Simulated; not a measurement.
# Hg3W: the cost of one run

Computed with an electronic-structure code (DFT PBE, scalar-relativistic, plane waves, PAW, unless a step's input says otherwise).

## Step 1: The starting structure

The structure is hexagonal, space group P6/mmm (No. 191). Conventional cell: a = 4.710 Å, b = 4.710 Å, c = 4.971 Å, α = 90.00°, β = 90.00°, γ = 120.00°. Hg (site symmetry 6/mmm) is surrounded by 2 W at 2.49 Å. Around Hg (site symmetry -6m2) lie 3 W at 2.72 Å and 3 Hg at 2.72 Å. Around W (site symmetry 6/mmm) lie 8 Hg at 2.49 to 2.72 Å.

As a file:

```xyz
4
Lattice="4.7097 0.0000 0.0000 -2.3549 4.0787 0.0000 0.0000 0.0000 4.9706" Properties=species:S:1:pos:R:3 pbc="T T T"
Hg    0.0000    0.0000    2.4853
Hg    0.0000    2.7192    0.0000
Hg    2.3549    1.3596    0.0000
W     0.0000    0.0000    0.0000
```

(A quick probe on a coarse mesh, which set the mesh and smearing, is not shown.)

## Step 3: A loose first relaxation

Contents of input.yaml:

```yaml
crystal:
  lattice:
    - [4.7097321995, 0.0, 0.0]
    - [-2.3548660997, 4.0787477299, 0.0]
    - [0.0, 0.0, 4.9706336026]
  atoms:
    - { symbol: Hg, position: [0.0, 0.0, 0.5] }
    - { symbol: Hg, position: [0.3333333333, 0.6666666667, 0.0] }
    - { symbol: Hg, position: [0.6666666667, 0.3333333333, 0.0] }
    - { symbol: W, position: [0.0, 0.0, 0.0] }
basis:
  ecutwfc: 420
kpoints:
  mp_grid: { grid: [6, 6, 4] }
hamiltonian:
  xc: pbe
scf:
  occupations: { method: gaussian, width: 0.1 }
  lower_state_search: "off"
output:
  forces: true
  stress: true
  eigenvalues: true
relax:
  adjacent_minimum: "off"
  f_tol: 0.04
  max_steps: 70
  cell: { stress_tol: 0.4 }
```

The run is started by

```bash
> dft run input.yaml --threads 1 --pin off --max-ram 2560MiB --backend cpu --events-out ev --progress --plain --runs-dir out
```

Q: Estimate wall time and peak memory on 1 thread of Arm Neoverse V2, shared host.

About 27 s, with a peak of 0.42 GiB.
